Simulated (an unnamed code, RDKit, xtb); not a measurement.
# Isomers of C4H8O2SSi, a sample narrowed down, part 2 of 2

Which of a sample of isomers of C4H8O2SSi is the most stable in the gas at 298.15 K, and what are its properties? The sample is small against all isomers, and the most stable one of this formula need not be in it.

xtb, the unnamed code and PySCF; isolated molecules. The steps go on from the part before.

## (9) Energies at the top level

Single points at CCSD(T)/def2-SVP + MP2/def2-TZVPP - MP2/def2-SVP on the refined geometries decide the order.

c344b, CCSD(T)/def2-SVP:

The input, input.yaml:

```yaml
crystal:
  periodic: [false, false, false]
  atoms:
    - {symbol: C, position_ang: [-1.370681, -1.676634, -3.962681]}
    - {symbol: C, position_ang: [-0.228488, -1.465452, -3.283372]}
    - {symbol: C, position_ang: [-0.182823, -0.500284, -2.152396]}
    - {symbol: C, position_ang: [-1.320049, 1.159922, 1.281714]}
    - {symbol: O, position_ang: [-1.137935, 0.154719, -1.751644]}
    - {symbol: O, position_ang: [1.046810, -0.414647, -1.598786]}
    - {symbol: S, position_ang: [0.311730, 0.339667, 1.522262]}
    - {symbol: Si, position_ang: [1.306944, 0.739300, -0.317844]}
    - {symbol: H, position_ang: [-2.284201, -1.129514, -3.678237]}
    - {symbol: H, position_ang: [-1.421944, -2.386435, -4.801873]}
    - {symbol: H, position_ang: [0.709720, -1.986681, -3.527809]}
    - {symbol: H, position_ang: [2.763360, 0.541571, -0.049063]}
    - {symbol: H, position_ang: [0.985091, 2.099117, -0.860077]}
    - {symbol: H, position_ang: [-1.217225, 2.257652, 1.374306]}
    - {symbol: H, position_ang: [-1.974043, 0.784951, 2.090999]}
    - {symbol: H, position_ang: [-1.740555, 0.892031, 0.295709]}
basis:
  gaussian:
    orbitals: def2-SVP
correlation:
  method: ccsd_t
  frozen_orbitals: {O: 1, C: 1, S: 5, Si: 5, H: 0}
```

Started as:

```bash
$ dft run input.yaml --threads 4 --pin off --max-ram 7830MiB --events-out events.jsonl --progress --plain --runs-dir runs
```

Log, shortened:

```text
Warning: RAYON_NUM_THREADS=4 ignored (pool sized by the plan → 4); use --threads N
Functional definition: HF
  name "HF"
[...]
1583 factors; integrals over basis functions are off by at most 1.2e-3 eV
[...]
mean field -26991.77741909 eV, -991.9295244678 hartree, gradient 7.4e-6 eV, S^2 0.000000; 0 other end points of the search recorded, 0 dependent functions left out; unrestricted orbitals would lower it
16 core orbitals not correlated: weight in the atoms' cores, before any rotation towards them, 1.000 or more for the frozen orbitals, at most 0.000 for the correlated occupied ones
reference -26991.77741909 eV, -991.9295244678 hartree; 23, 23 occupied and 121, 121 virtual orbitals, 1583 factors
second order -30.51820336 eV of doubles, -0.00000000 eV of singles
cycle   1  -31.26485912 eV  change   -7.5e-1 eV  update   1.5e-1
[...]
cycle  10  -32.42892517 eV  change   -5.1e-6 eV  update   1.9e-5
perturbative correction -1.11592370 eV, -0.0410094398 hartree
Total energy: -27025.32226797 eV, -993.1622749265 hartree
```

It took 56 s on 4 threads of Arm Neoverse V1, shared host; peak memory 1.6 GiB.

## (10) c344b at MP2/def2-TZVPP

Changes to input.yaml since step 9:

```diff
@@ -21,5 +21,5 @@
   gaussian:
-    orbitals: def2-SVP
+    orbitals: def2-TZVPP
 correlation:
-  method: ccsd_t
+  method: mp2
   frozen_orbitals: {O: 1, C: 1, S: 5, Si: 5, H: 0}
```

Started as:

```bash
$ dft run input.yaml --threads 4 --pin off --max-ram 7830MiB --events-out events.jsonl --progress --plain --runs-dir runs
```

Log:

```text
Warning: RAYON_NUM_THREADS=4 ignored (pool sized by the plan → 4); use --threads N
[... 2 set-up lines as earlier in the session ...]
  exchange = exact_x
  correlation = 0
2282 factors; integrals over basis functions are off by at most 1.2e-3 eV
mean field evaluation 1: about -27002.0201 eV, gradient 4.9e1 eV
mean field evaluation 2: about -27002.5341 eV, gradient 4.9e1 eV
mean field evaluation 4: about -27007.9950 eV, gradient 6.2e0 eV
mean field evaluation 8: about -27008.1230 eV, gradient 5.9e-1 eV
mean field evaluation 16: about -27008.1250 eV, gradient 2.6e-6 eV
mean field -27008.12497168 eV, -992.5302859447 hartree, gradient 2.6e-6 eV, S^2 0.000000; 0 other end points of the search recorded, 0 dependent functions left out; unrestricted orbitals would lower it
16 core orbitals not correlated: weight in the atoms' cores, before any rotation towards them, 1.000 or more for the frozen orbitals, at most 0.000 for the correlated occupied ones
reference -27008.12497168 eV, -992.5302859447 hartree; 23, 23 occupied and 343, 343 virtual orbitals, 2282 factors
second order -38.29730133 eV of doubles, -0.00000000 eV of singles
Total energy: -27046.42227301 eV, -993.9376858097 hartree
```

Run time: 15 s. Hardware: 4 threads of Arm Neoverse V1, shared host; peak memory 1.5 GiB.

## (11) c004d at CCSD(T)/def2-SVP

The input, input.yaml:

```yaml
crystal:
  periodic: [false, false, false]
  atoms:
    - {symbol: C, position_ang: [1.132433, 3.514227, -1.030824]}
    - {symbol: C, position_ang: [-2.337743, 0.692531, 1.033477]}
    - {symbol: C, position_ang: [-1.082396, 0.096307, 0.351251]}
    - {symbol: C, position_ang: [0.103839, -0.178647, 1.235504]}
    - {symbol: O, position_ang: [0.539228, 2.427721, -0.341744]}
    - {symbol: O, position_ang: [0.979410, -0.983263, 0.989146]}
    - {symbol: S, position_ang: [-2.726678, 2.246959, 0.056745]}
    - {symbol: Si, position_ang: [-0.848005, 1.612092, -0.788898]}
    - {symbol: H, position_ang: [2.208803, 3.554619, -0.767581]}
    - {symbol: H, position_ang: [1.049639, 3.407803, -2.137047]}
    - {symbol: H, position_ang: [0.665594, 4.480229, -0.736870]}
    - {symbol: H, position_ang: [-0.827864, 1.442090, -2.283935]}
    - {symbol: H, position_ang: [-3.211503, 0.013506, 1.002577]}
    - {symbol: H, position_ang: [-2.141477, 0.966396, 2.091131]}
    - {symbol: H, position_ang: [-1.293632, -0.800563, -0.266238]}
    - {symbol: H, position_ang: [0.137288, 0.465305, 2.169830]}
basis:
  gaussian: {orbitals: def2-SVP}
correlation: {method: ccsd_t, frozen_orbitals: {O: 1, C: 1, S: 5, Si: 5, H: 0}}
```

Started as:

```bash
$ dft run input.yaml --threads 4 --pin off --max-ram 7830MiB --events-out events.jsonl --progress --plain --runs-dir runs
```

Log, shortened:

```text
Warning: RAYON_NUM_THREADS=4 ignored (pool sized by the plan → 4); use --threads N
[... 2 set-up lines as earlier in the session ...]
[...]
1586 factors; integrals over basis functions are off by at most 1.3e-3 eV
[...]
mean field -26990.98447484 eV, -991.9003843039 hartree, gradient 1.9e-6 eV, S^2 0.000000; 0 other end points of the search recorded, 0 dependent functions left out
16 core orbitals not correlated: weight in the atoms' cores, before any rotation towards them, 1.000 or more for the frozen orbitals, at most 0.000 for the correlated occupied ones
reference -26990.98447484 eV, -991.9003843039 hartree; 23, 23 occupied and 121, 121 virtual orbitals, 1586 factors
second order -30.74848818 eV of doubles, -0.00000000 eV of singles
cycle   1  -31.49782126 eV  change   -7.5e-1 eV  update   1.4e-1
[...]
cycle   9  -32.59814560 eV  change   -2.0e-5 eV  update   5.0e-5
perturbative correction -1.08115310 eV, -0.0397316435 hartree
Total energy: -27024.66377354 eV, -993.1380757024 hartree
```

Wall time 55 s (4 threads of Arm Neoverse V1, shared host); peak memory 1.6 GiB.

For c344b the log finds that unrestricted Hartree-Fock orbitals lie lower, a sign to watch the closed-shell reference there.

## (12) Putting it together

Energies in kcal/mol from c344b; G adds the thermal terms to the CCSD(T)/def2-SVP + MP2/def2-TZVPP - MP2/def2-SVP energy. The columns left of the relaxed level are at the tight-binding geometries.

```
label                   SMILES     spin  GFN2-xTB  HF/STO-3G  r2SCAN-D4/def2-SVP  PBE-D3(BJ)/def2-SVP  HF/def2-SVP  MP2/def2-SVP  CCSD(T)/def2-SVP + MP2/def2-TZVPP - MP2/def2-SVP     G  share at equilibrium     T1
c344b        C=CC(=O)O[SiH2]SC  singlet       0.0        0.0                 0.0                  0.0          0.0           0.0                                               0.0   0.0               100.0 %  0.015
c004d   CO[Si@@H]1SC[C@@H]1C=O  singlet      10.7       -5.2                12.5                 12.9         18.3          13.0                                              11.5  14.4               < 0.1 %  0.014
c185b  C[C@H](C=O)C(=S)O[SiH3]  singlet      11.3       22.2                27.4                 26.6         33.7          23.7                                              29.7  29.0               < 0.1 %  0.017
```

Lowest found: c344b, `C=CC(=O)O[SiH2]SC`, a singlet. Bond lengths: C1–C2 1.346 Å, C2–C3 1.488 Å, C3–O5 1.226 Å, C3–O6 1.351 Å, C4–S7 1.842 Å, O6–Si8 1.744 Å, S7–Si8 2.130 Å, C1–H9 1.102 Å, C1–H10 1.100 Å, C2–H11 1.101 Å, Si8–H12 1.494 Å, Si8–H13 1.499 Å, C4–H14 1.106 Å, C4–H15 1.106 Å, C4–H16 1.105 Å. Some angles: C1–C2–C3 120.8°, C2–C3–O5 124.9°, C2–C3–O6 112.4°, O5–C3–O6 122.8°, C3–O6–Si8 118.6°, C4–S7–Si8 102.6°, O6–Si8–S7 116.2°, C1–C2–H11 122.5°, C3–C2–H11 116.7°, C2–C1–H9 119.7°.

```xyz
16

C    -1.3707   -1.6766   -3.9627
C    -0.2285   -1.4655   -3.2834
C    -0.1828   -0.5003   -2.1524
C    -1.3200    1.1599    1.2817
O    -1.1379    0.1547   -1.7516
O     1.0468   -0.4146   -1.5988
S     0.3117    0.3397    1.5223
Si    1.3069    0.7393   -0.3178
H    -2.2842   -1.1295   -3.6782
H    -1.4219   -2.3864   -4.8019
H     0.7097   -1.9867   -3.5278
H     2.7634    0.5416   -0.0491
H     0.9851    2.0991   -0.8601
H    -1.2172    2.2577    1.3743
H    -1.9740    0.7850    2.0910
H    -1.7406    0.8920    0.2957
```

## (13) What came out

What follows sums up all 2 parts.

```
                                 quantity                                                                     value
                   lowest structure found                                                C=CC(=O)O[SiH2]SC, singlet
                            next finalist                CO[Si@@H]1SC[C@@H]1C=O, singlet, 14.4 kcal/mol higher in G
share at equilibrium, among the finalists                                                                   100.0 %
                                   funnel  43 starts, 38 minima at GFN2-xTB, 18 screening runs, 3 relaxed, 3 ranked
```

The lowest structure found is `C=CC(=O)O[SiH2]SC`. The margin of 14.4 kcal/mol over the next finalist is beyond the usual error of the last level; it says nothing of structures that weren't ranked. GFN2-xTB, r2SCAN-D4/def2-SVP, PBE-D3(BJ)/def2-SVP, HF/def2-SVP and MP2/def2-SVP already put its bonding pattern lowest among the structures in one piece; HF/STO-3G favours the singlet O=C1CO[C@H](S[SiH3])C1 (c166c, not a finalist). 12 minima inside the window were never screened. Lowest found is not proven lowest: the search is finite, and each finalist counts with one conformer. Only 14 drawn patterns were tried, so whole families of isomers are missing, and the result ranks this sample alone.
